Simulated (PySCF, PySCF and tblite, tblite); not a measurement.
# C5H13NSi: a path driven as ring inversion, and NMR exchange, part 2 of 4

PySCF and tblite. Atoms count from 0. Earlier steps stand in the parts before.

### 12 Shieldings, start: PBE0/pcSseg-1

What the job is given:

```
{"job": {"kind": "nmr", "xc": "PBE0", "basis": "pcSseg-1", "pop": false}, "charge": 0, "multiplicity": 1}
C      2.406913     0.418071     0.004142
N      1.018613     0.087711     0.245813
C      0.136080     1.186413    -0.104924
C     -1.223109     1.081020     0.584472
C     -2.077475    -0.047922     0.014997
Si    -1.097294    -1.669668     0.118097
C      0.648561    -1.145731    -0.428391
H      2.623026     0.607468    -1.060540
H      3.031657    -0.409477     0.339399
H      2.675117     1.305894     0.576559
H     -0.010520     1.253479    -1.199508
H      0.616346     2.113269     0.221787
H     -1.742364     2.037382     0.473852
H     -1.052527     0.912133     1.649102
H     -2.327261     0.183447    -1.022747
H     -3.020947    -0.103587     0.558243
H     -1.063155    -2.166482     1.496795
H     -1.636207    -2.690459    -0.789368
H      0.710769    -1.032177    -1.526535
H      1.378629    -1.910105    -0.154282
```

What it wrote:

```text
coarse grid: 16176 points
cycle   1  E = -542.0330171577  dE =  6.555e-01  |g| = 4.141e-01  |ddm| = 3.860e+00
cycle   2  E = -542.0154831144  dE =  1.753e-02  |g| = 4.946e-01  |ddm| = 9.474e-01
cycle   3  E = -542.0794624913  dE = -6.398e-02  |g| = 6.249e-02  |ddm| = 5.666e-01
cycle   4  E = -542.0801454899  dE = -6.830e-04  |g| = 2.724e-02  |ddm| = 7.034e-02
cycle   5  E = -542.0802867184  dE = -1.412e-04  |g| = 6.971e-03  |ddm| = 2.568e-02
cycle   6  E = -542.0802963459  dE = -9.627e-06  |g| = 1.734e-03  |ddm| = 8.079e-03
final grid: 148800 points
cycle   7  E = -542.1210560746  dE = -3.838e-05  |g| = 8.776e-03  |ddm| = 2.995e-02
cycle   8  E = -542.1210444182  dE =  1.166e-05  |g| = 1.104e-02  |ddm| = 1.840e-02
cycle   9  E = -542.1210761414  dE = -3.172e-05  |g| = 7.603e-04  |ddm| = 1.073e-02
cycle  10  E = -542.1210762524  dE = -1.110e-07  |g| = 2.698e-04  |ddm| = 8.400e-04
cycle  11  E = -542.1210762663  dE = -1.388e-08  |g| = 5.970e-05  |ddm| = 2.366e-04
cycle  12  E = -542.1210762669  dE = -6.307e-10  |g| = 2.551e-05  |ddm| = 8.356e-05
converged SCF energy = -542.1210762669

GIAO shielding tensors (ppm)
atom      isotropic    diamagn.    paramagn.     s11        s22        s33       span
  0 C      132.699     245.858    -113.159     99.468    113.646    184.984     85.516
  1 N      215.800     322.910    -107.110    191.202    211.502    244.696     53.494
  2 C      125.120     248.909    -123.789    104.376    116.375    154.610     50.234
  3 C      156.880     247.696     -90.816    144.784    157.108    168.749     23.965
  4 C      177.770     251.177     -73.407    159.867    186.110    187.332     27.465
  5 Si     403.246     879.932    -476.686    381.250    402.481    426.007     44.756
  6 C      142.601     251.471    -108.870    113.775    127.343    186.686     72.911
  7 H       29.653      29.661      -0.008     26.362     26.994     35.602      9.240
  8 H       29.341      29.866      -0.525     25.098     26.714     36.211     11.113
  9 H       29.191      30.049      -0.858     24.747     26.557     36.268     11.521
 10 H       30.019      32.762      -2.742     26.193     29.809     34.056      7.864
 11 H       29.121      32.710      -3.589     23.841     29.498     34.026     10.184
 12 H       29.735      30.362      -0.628     23.973     28.241     36.991     13.018
 13 H       29.952      31.529      -1.576     26.509     28.138     35.210      8.701
 14 H       31.093      30.875       0.218     27.349     28.485     37.444     10.094
 15 H       30.791      29.117       1.674     26.041     27.603     38.729     12.688
 16 H       27.580      29.048      -1.468     24.330     25.263     33.147      8.817
 17 H       27.699      28.568      -0.870     24.696     24.762     33.638      8.941
 18 H       30.103      31.738      -1.635     26.284     28.742     35.284      9.000
 19 H       29.486      31.704      -2.219     25.226     28.072     35.159      9.933
```

It took 33 s on 1 thread of Intel Xeon Platinum 8175M at 2.50GHz, shared host; peak memory 0.87 GiB.

This run: HOMO -6.11 eV, LUMO 1.22 eV; dipole 0.86 D.

### 13 Shieldings, saddle of leg 3: PBE0/pcSseg-1

What the job is given:

```
{"job": {"kind": "nmr", "xc": "PBE0", "basis": "pcSseg-1", "pop": false}, "charge": 0, "multiplicity": 1}
C      1.576081     0.446033    -1.141084
N      1.249292     0.250658     0.249779
C      0.316755     1.188432     0.826596
C     -1.198228     1.086656     0.475615
C     -1.598896    -0.061069    -0.454298
Si    -0.778316    -1.702648     0.046986
C      0.967018    -1.131357     0.599720
H      0.804618     0.107212    -1.845761
H      2.493083    -0.105327    -1.358613
H      1.764216     1.504922    -1.315342
H      0.676002     2.188324     0.567928
H      0.422560     1.080262     1.911879
H     -1.517384     2.030573     0.026603
H     -1.754968     0.974367     1.408471
H     -1.333800     0.192253    -1.481989
H     -2.686897    -0.148180    -0.441274
H     -1.492395    -2.328084     1.165246
H     -0.732686    -2.615147    -1.101108
H      1.759820    -1.748859     0.173743
H      1.064125    -1.209023     1.686905
```

What it wrote:

```text
coarse grid: 16176 points
cycle   1  E = -542.0204394578  dE =  6.401e-01  |g| = 4.078e-01  |ddm| = 3.867e+00
cycle   2  E = -542.0058658069  dE =  1.457e-02  |g| = 4.771e-01  |ddm| = 9.468e-01
cycle   3  E = -542.0651689394  dE = -5.930e-02  |g| = 6.509e-02  |ddm| = 5.713e-01
cycle   4  E = -542.0659756448  dE = -8.067e-04  |g| = 2.270e-02  |ddm| = 7.501e-02
cycle   5  E = -542.0660660092  dE = -9.036e-05  |g| = 8.723e-03  |ddm| = 2.647e-02
cycle   6  E = -542.0660812066  dE = -1.520e-05  |g| = 1.432e-03  |ddm| = 9.248e-03
cycle   7  E = -542.0660817290  dE = -5.223e-07  |g| = 3.585e-04  |ddm| = 1.957e-03
final grid: 148800 points
cycle   8  E = -542.1069677802  dE = -4.621e-05  |g| = 9.030e-03  |ddm| = 3.310e-02
cycle   9  E = -542.1069561898  dE =  1.159e-05  |g| = 1.123e-02  |ddm| = 1.943e-02
cycle  10  E = -542.1069888741  dE = -3.268e-05  |g| = 9.142e-04  |ddm| = 1.164e-02
cycle  11  E = -542.1069890371  dE = -1.630e-07  |g| = 2.984e-04  |ddm| = 1.059e-03
cycle  12  E = -542.1069890537  dE = -1.661e-08  |g| = 6.978e-05  |ddm| = 2.930e-04
cycle  13  E = -542.1069890546  dE = -9.231e-10  |g| = 2.508e-05  |ddm| = 9.708e-05
converged SCF energy = -542.1069890546

GIAO shielding tensors (ppm)
atom      isotropic    diamagn.    paramagn.     s11        s22        s33       span
  0 C      139.323     247.120    -107.797    114.732    120.076    183.162     68.430
  1 N      240.501     323.606     -83.105    193.581    248.236    279.686     86.106
  2 C      134.932     244.016    -109.084    114.572    123.744    166.481     51.909
  3 C      165.977     247.965     -81.988    151.366    170.289    176.275     24.909
  4 C      184.838     250.997     -66.159    173.036    187.825    193.651     20.616
  5 Si     411.248     879.945    -468.697    392.513    405.766    435.466     42.953
  6 C      150.905     249.325     -98.420    129.082    131.443    192.189     63.107
  7 H       28.827      31.493      -2.666     23.497     29.028     33.957     10.459
  8 H       29.026      29.893      -0.868     24.626     26.282     36.170     11.544
  9 H       29.222      30.464      -1.241     25.567     26.309     35.791     10.224
 10 H       28.876      31.024      -2.148     23.118     28.720     34.789     11.670
 11 H       28.749      30.841      -2.092     22.951     28.660     34.635     11.684
 12 H       29.641      30.613      -0.971     24.818     28.144     35.962     11.144
 13 H       30.304      31.022      -0.718     25.157     28.816     36.938     11.782
 14 H       30.692      31.663      -0.971     27.162     28.269     36.646      9.484
 15 H       30.843      29.613       1.230     25.756     27.946     38.827     13.071
 16 H       27.831      29.373      -1.541     24.554     25.388     33.553      8.999
 17 H       27.481      29.216      -1.736     24.459     25.054     32.929      8.471
 18 H       29.221      30.674      -1.453     24.467     27.660     35.537     11.070
 19 H       29.062      30.610      -1.548     23.754     27.713     35.718     11.964
```

It took 34 s on 1 thread of Intel Xeon Platinum 8175M at 2.50GHz, shared host; peak memory 0.9 GiB.

Key values: HOMO -5.54 eV, LUMO 0.84 eV; dipole 0.63 D.

### 14 Shieldings, end: PBE0/pcSseg-1

What the job is given:

```
{"job": {"kind": "nmr", "xc": "PBE0", "basis": "pcSseg-1", "pop": false}, "charge": 0, "multiplicity": 1}
C      1.762266     0.525120    -0.953945
N      1.248211     0.274377     0.371164
C      0.191054     1.176725     0.777650
C     -1.119262     1.121640    -0.023802
C     -1.866924    -0.196251     0.173145
Si    -0.731581    -1.672434    -0.214167
C      0.916958    -1.125558     0.593613
H      1.074530     0.239163    -1.763531
H      2.685836    -0.041094    -1.080617
H      1.992470     1.585873    -1.050143
H      0.597550     2.192166     0.724297
H     -0.028189     0.959297     1.828215
H     -0.901661     1.269288    -1.083733
H     -1.746467     1.957449     0.298637
H     -2.765000    -0.202535    -0.446622
H     -2.205511    -0.255262     1.210144
H     -1.221880    -2.908430     0.399886
H     -0.598845    -1.856120    -1.665716
H      1.764476    -1.724955     0.256275
H      0.850592    -1.266284     1.677586
```

What it wrote:

```text
coarse grid: 16176 points
cycle   1  E = -542.0280389106  dE =  6.528e-01  |g| = 4.124e-01  |ddm| = 3.856e+00
cycle   2  E = -542.0132580341  dE =  1.478e-02  |g| = 4.813e-01  |ddm| = 9.444e-01
cycle   3  E = -542.0737768595  dE = -6.052e-02  |g| = 6.388e-02  |ddm| = 5.644e-01
cycle   4  E = -542.0745563992  dE = -7.795e-04  |g| = 2.293e-02  |ddm| = 7.403e-02
cycle   5  E = -542.0746506549  dE = -9.426e-05  |g| = 8.413e-03  |ddm| = 2.535e-02
cycle   6  E = -542.0746647449  dE = -1.409e-05  |g| = 1.532e-03  |ddm| = 8.758e-03
cycle   7  E = -542.0746653370  dE = -5.920e-07  |g| = 3.593e-04  |ddm| = 2.007e-03
final grid: 148800 points
cycle   8  E = -542.1154587857  dE = -4.140e-05  |g| = 8.725e-03  |ddm| = 3.165e-02
cycle   9  E = -542.1154480698  dE =  1.072e-05  |g| = 1.082e-02  |ddm| = 1.886e-02
cycle  10  E = -542.1154783920  dE = -3.032e-05  |g| = 8.929e-04  |ddm| = 1.123e-02
cycle  11  E = -542.1154785495  dE = -1.576e-07  |g| = 2.929e-04  |ddm| = 1.052e-03
cycle  12  E = -542.1154785658  dE = -1.630e-08  |g| = 5.859e-05  |ddm| = 2.627e-04
cycle  13  E = -542.1154785665  dE = -6.216e-10  |g| = 2.451e-05  |ddm| = 8.043e-05
converged SCF energy = -542.1154785665

GIAO shielding tensors (ppm)
atom      isotropic    diamagn.    paramagn.     s11        s22        s33       span
  0 C      144.156     247.578    -103.422    118.742    130.367    183.358     64.615
  1 N      238.033     323.113     -85.080    191.086    251.235    271.778     80.692
  2 C      127.847     245.959    -118.112    114.261    117.191    152.090     37.829
  3 C      169.238     249.606     -80.368    164.444    165.178    178.092     13.648
  4 C      177.615     250.998     -73.382    161.109    182.994    188.742     27.633
  5 Si     422.988     879.882    -456.895    389.271    426.975    452.717     63.446
  6 C      146.135     249.610    -103.475    123.697    126.684    188.024     64.327
  7 H       28.823      31.161      -2.338     24.724     28.166     33.578      8.854
  8 H       29.242      29.877      -0.635     25.151     26.681     35.894     10.742
  9 H       29.553      30.257      -0.704     25.650     26.566     36.443     10.793
 10 H       28.767      31.214      -2.447     23.330     28.295     34.676     11.346
 11 H       28.885      31.782      -2.897     24.450     28.324     33.881      9.431
 12 H       29.815      32.148      -2.333     26.391     29.081     33.973      7.582
 13 H       30.502      30.817      -0.314     24.846     28.557     38.104     13.258
 14 H       30.619      29.612       1.007     25.734     27.761     38.360     12.626
 15 H       30.872      30.847       0.025     26.966     28.588     37.062     10.097
 16 H       28.205      29.101      -0.897     24.900     25.540     34.174      9.274
 17 H       27.272      29.351      -2.079     24.114     25.640     32.062      7.947
 18 H       29.298      30.809      -1.511     24.738     27.955     35.200     10.463
 19 H       28.764      30.806      -2.042     23.860     27.569     34.861     11.001
```

It took 34 s on 1 thread of Intel Xeon Platinum 8175M at 2.50GHz, shared host; peak memory 1 GiB.

This run: HOMO -5.57 eV, LUMO 1.07 eV; dipole 0.60 D.

### 15 Single-point energy, saddle of leg 1: PBE0/pcSseg-1

What the job is given:

```
{"job": {"kind": "sp", "xc": "PBE0", "basis": "pcSseg-1", "pop": false}, "charge": 0, "multiplicity": 1}
C      2.372535     0.439393    -0.383887
N      1.111165     0.220938     0.282964
C      0.104652     1.174111    -0.137987
C     -1.156476     1.064142     0.716647
C     -2.097188    -0.019469     0.191561
Si    -1.085013    -1.550830    -0.306500
C      0.702628    -1.182242     0.260940
H      2.324311     0.259505    -1.471431
H      3.123461    -0.222791     0.045724
H      2.691170     1.469414    -0.220983
H     -0.163120     1.059452    -1.206329
H      0.544139     2.168780    -0.012472
H     -1.670008     2.028648     0.732730
H     -0.849414     0.832915     1.737667
H     -2.640159     0.367178    -0.672527
H     -2.848101    -0.253525     0.946074
H     -1.547959    -2.772329     0.360000
H     -1.140961    -1.749406    -1.763516
H      1.385170    -1.757151    -0.374777
H      0.839168    -1.576733     1.276100
```

What it wrote:

```text
coarse grid: 16176 points
cycle   1  E = -542.0220584377  dE =  6.539e-01  |g| = 4.133e-01  |ddm| = 3.857e+00
cycle   2  E = -542.0061064406  dE =  1.595e-02  |g| = 4.873e-01  |ddm| = 9.289e-01
cycle   3  E = -542.0679814902  dE = -6.188e-02  |g| = 6.197e-02  |ddm| = 5.571e-01
cycle   4  E = -542.0686766100  dE = -6.951e-04  |g| = 2.562e-02  |ddm| = 7.062e-02
cycle   5  E = -542.0688021765  dE = -1.256e-04  |g| = 6.829e-03  |ddm| = 2.403e-02
cycle   6  E = -542.0688113297  dE = -9.153e-06  |g| = 1.692e-03  |ddm| = 7.420e-03
final grid: 148800 points
cycle   7  E = -542.1096312720  dE = -3.801e-05  |g| = 8.815e-03  |ddm| = 2.859e-02
cycle   8  E = -542.1096194337  dE =  1.184e-05  |g| = 1.110e-02  |ddm| = 1.867e-02
cycle   9  E = -542.1096515119  dE = -3.208e-05  |g| = 7.718e-04  |ddm| = 1.097e-02
cycle  10  E = -542.1096516282  dE = -1.162e-07  |g| = 2.658e-04  |ddm| = 8.455e-04
cycle  11  E = -542.1096516416  dE = -1.343e-08  |g| = 5.635e-05  |ddm| = 2.205e-04
cycle  12  E = -542.1096516421  dE = -5.555e-10  |g| = 2.459e-05  |ddm| = 7.657e-05
converged SCF energy = -542.1096516421
```

Run time: 15 s. Hardware: 1 thread of Intel Xeon Platinum 8175M at 2.50GHz, shared host; peak memory 0.66 GiB.

In short: HOMO -5.80 eV, LUMO 0.96 eV; dipole 0.41 D.

**Single-point energy, minimum 1: PBE0/pcSseg-1**

What the job is given:

```
{"job": {"kind": "sp", "xc": "PBE0", "basis": "pcSseg-1", "pop": false}, "charge": 0, "multiplicity": 1}
C      2.237172     0.325514    -0.649689
N      1.174483     0.248753     0.323420
C      0.147573     1.236977     0.026009
C     -1.149832     1.016290     0.797777
C     -2.026928    -0.036953     0.116130
Si    -0.944528    -1.512055    -0.416589
C      0.676685    -1.111584     0.511557
H      1.912536     0.041940    -1.665104
H      3.053404    -0.329570    -0.347637
H      2.612509     1.348695    -0.683518
H     -0.091814     1.251587    -1.054590
H      0.573023     2.214316     0.281870
H     -1.690112     1.964473     0.859241
H     -0.906825     0.710724     1.815918
H     -2.513571     0.414064    -0.750307
H     -2.825816    -0.342667     0.792286
H     -1.476341    -2.800695     0.032555
H     -0.754607    -1.541583    -1.873321
H      1.475461    -1.808114     0.255611
H      0.494300    -1.246829     1.584824
```

What it wrote:

```text
coarse grid: 16176 points
cycle   1  E = -542.0218283431  dE =  6.567e-01  |g| = 4.121e-01  |ddm| = 3.865e+00
cycle   2  E = -542.0053050077  dE =  1.652e-02  |g| = 4.877e-01  |ddm| = 9.389e-01
cycle   3  E = -542.0674931005  dE = -6.219e-02  |g| = 6.417e-02  |ddm| = 5.691e-01
cycle   4  E = -542.0682505740  dE = -7.575e-04  |g| = 2.562e-02  |ddm| = 7.343e-02
cycle   5  E = -542.0683755966  dE = -1.250e-04  |g| = 7.316e-03  |ddm| = 2.481e-02
cycle   6  E = -542.0683861414  dE = -1.054e-05  |g| = 1.754e-03  |ddm| = 8.084e-03
cycle   7  E = -542.0683869009  dE = -7.595e-07  |g| = 3.731e-04  |ddm| = 2.154e-03
final grid: 148800 points
cycle   8  E = -542.1094125009  dE = -4.756e-05  |g| = 9.142e-03  |ddm| = 3.785e-02
cycle   9  E = -542.1093998597  dE =  1.264e-05  |g| = 1.152e-02  |ddm| = 2.040e-02
cycle  10  E = -542.1094343739  dE = -3.451e-05  |g| = 1.039e-03  |ddm| = 1.208e-02
cycle  11  E = -542.1094345871  dE = -2.132e-07  |g| = 2.969e-04  |ddm| = 1.084e-03
cycle  12  E = -542.1094346037  dE = -1.664e-08  |g| = 6.519e-05  |ddm| = 2.599e-04
cycle  13  E = -542.1094346045  dE = -7.899e-10  |g| = 2.831e-05  |ddm| = 9.760e-05
converged SCF energy = -542.1094346045
```

Wall time 16 s (1 thread of Intel Xeon Platinum 8175M at 2.50GHz, shared host); peak memory 0.66 GiB.

Key values: HOMO -5.69 eV, LUMO 0.98 eV; dipole 0.38 D.

### 16 Single-point energy, saddle of leg 2: PBE0/pcSseg-1

What the job is given:

```
{"job": {"kind": "sp", "xc": "PBE0", "basis": "pcSseg-1", "pop": false}, "charge": 0, "multiplicity": 1}
C      1.944831     0.270941    -0.954591
N      1.229534     0.262678     0.298788
C      0.237320     1.338030     0.377578
C     -1.177434     0.948733     0.807574
C     -1.841206    -0.008601    -0.181459
Si    -0.817449    -1.611504    -0.289133
C      0.754641    -1.064721     0.658332
H      1.309060     0.038811    -1.824653
H      2.747662    -0.464804    -0.910293
H      2.391987     1.254231    -1.101681
H      0.157697     1.828940    -0.600991
H      0.623447     2.083861     1.086906
H     -1.758753     1.872802     0.878539
H     -1.157462     0.501835     1.802738
H     -1.911870     0.481106    -1.154661
H     -2.864499    -0.207199     0.138980
H     -1.460105    -2.732943     0.401760
H     -0.543731    -1.979272    -1.683134
H      1.587678    -1.755101     0.516575
H      0.548651    -1.057824     1.732827
```

What it wrote:

```text
coarse grid: 16176 points
cycle   1  E = -542.0190678067  dE =  6.465e-01  |g| = 4.118e-01  |ddm| = 3.866e+00
cycle   2  E = -542.0031247611  dE =  1.594e-02  |g| = 4.855e-01  |ddm| = 9.462e-01
cycle   3  E = -542.0646135448  dE = -6.149e-02  |g| = 6.531e-02  |ddm| = 5.719e-01
cycle   4  E = -542.0654136900  dE = -8.001e-04  |g| = 2.436e-02  |ddm| = 7.349e-02
cycle   5  E = -542.0655233934  dE = -1.097e-04  |g| = 8.047e-03  |ddm| = 2.561e-02
cycle   6  E = -542.0655363488  dE = -1.296e-05  |g| = 1.588e-03  |ddm| = 8.801e-03
cycle   7  E = -542.0655369814  dE = -6.325e-07  |g| = 3.743e-04  |ddm| = 2.061e-03
final grid: 148800 points
cycle   8  E = -542.1071360724  dE = -5.141e-05  |g| = 8.953e-03  |ddm| = 3.439e-02
cycle   9  E = -542.1071252928  dE =  1.078e-05  |g| = 1.102e-02  |ddm| = 1.937e-02
cycle  10  E = -542.1071569241  dE = -3.163e-05  |g| = 9.827e-04  |ddm| = 1.136e-02
cycle  11  E = -542.1071571151  dE = -1.910e-07  |g| = 3.152e-04  |ddm| = 1.126e-03
cycle  12  E = -542.1071571339  dE = -1.878e-08  |g| = 6.916e-05  |ddm| = 2.811e-04
cycle  13  E = -542.1071571348  dE = -8.858e-10  |g| = 2.738e-05  |ddm| = 9.648e-05
converged SCF energy = -542.1071571348
```

Wall time 16 s (1 thread of Intel Xeon Platinum 8175M at 2.50GHz, shared host); peak memory 0.66 GiB.

In short: HOMO -5.47 eV, LUMO 1.00 eV; dipole 0.63 D.

Single-point energy, minimum 2: PBE0/pcSseg-1:

What the job is given:

```
{"job": {"kind": "sp", "xc": "PBE0", "basis": "pcSseg-1", "pop": false}, "charge": 0, "multiplicity": 1}
C      1.688633     0.293011    -1.102851
N      1.243734     0.280033     0.270507
C      0.293842     1.331030     0.609459
C     -1.195388     0.952916     0.712797
C     -1.664100     0.001498    -0.387031
Si    -0.754760    -1.658034    -0.164306
C      0.839578    -1.045192     0.711069
H      0.902955     0.057215    -1.836190
H      2.485715    -0.442643    -1.213315
H      2.098744     1.275908    -1.335141
H      0.405962     2.127091    -0.130634
H      0.599009     1.744713     1.580953
H     -1.770332     1.882616     0.683738
H     -1.386065     0.487476     1.683031
H     -1.468894     0.448768    -1.363015
H     -2.745373    -0.123717    -0.315732
H     -1.501753    -2.562956     0.714464
H     -0.493851    -2.310313    -1.451605
H      1.686878    -1.716065     0.555098
H      0.682206    -0.991926     1.791355
```

What it wrote:

```text
coarse grid: 16176 points
cycle   1  E = -542.0208398856  dE =  6.491e-01  |g| = 4.111e-01  |ddm| = 3.870e+00
cycle   2  E = -542.0049574270  dE =  1.588e-02  |g| = 4.850e-01  |ddm| = 9.595e-01
cycle   3  E = -542.0662658040  dE = -6.131e-02  |g| = 6.509e-02  |ddm| = 5.826e-01
cycle   4  E = -542.0670696417  dE = -8.038e-04  |g| = 2.294e-02  |ddm| = 7.437e-02
cycle   5  E = -542.0671637941  dE = -9.415e-05  |g| = 8.502e-03  |ddm| = 2.616e-02
cycle   6  E = -542.0671782401  dE = -1.445e-05  |g| = 1.487e-03  |ddm| = 9.245e-03
cycle   7  E = -542.0671787993  dE = -5.592e-07  |g| = 3.636e-04  |ddm| = 2.028e-03
final grid: 148800 points
cycle   8  E = -542.1085840869  dE = -4.159e-05  |g| = 8.931e-03  |ddm| = 3.227e-02
cycle   9  E = -542.1085720715  dE =  1.202e-05  |g| = 1.125e-02  |ddm| = 2.006e-02
cycle  10  E = -542.1086048076  dE = -3.274e-05  |g| = 9.242e-04  |ddm| = 1.179e-02
cycle  11  E = -542.1086049742  dE = -1.666e-07  |g| = 2.983e-04  |ddm| = 1.059e-03
cycle  12  E = -542.1086049910  dE = -1.683e-08  |g| = 6.503e-05  |ddm| = 2.828e-04
cycle  13  E = -542.1086049918  dE = -8.079e-10  |g| = 2.533e-05  |ddm| = 9.685e-05
converged SCF energy = -542.1086049918
```

Run time: 16 s. Hardware: 1 thread of Intel Xeon Platinum 8175M at 2.50GHz, shared host; peak memory 0.69 GiB.

In short: HOMO -5.51 eV, LUMO 1.04 eV; dipole 0.69 D.

(Continued in part 3 of 4.)
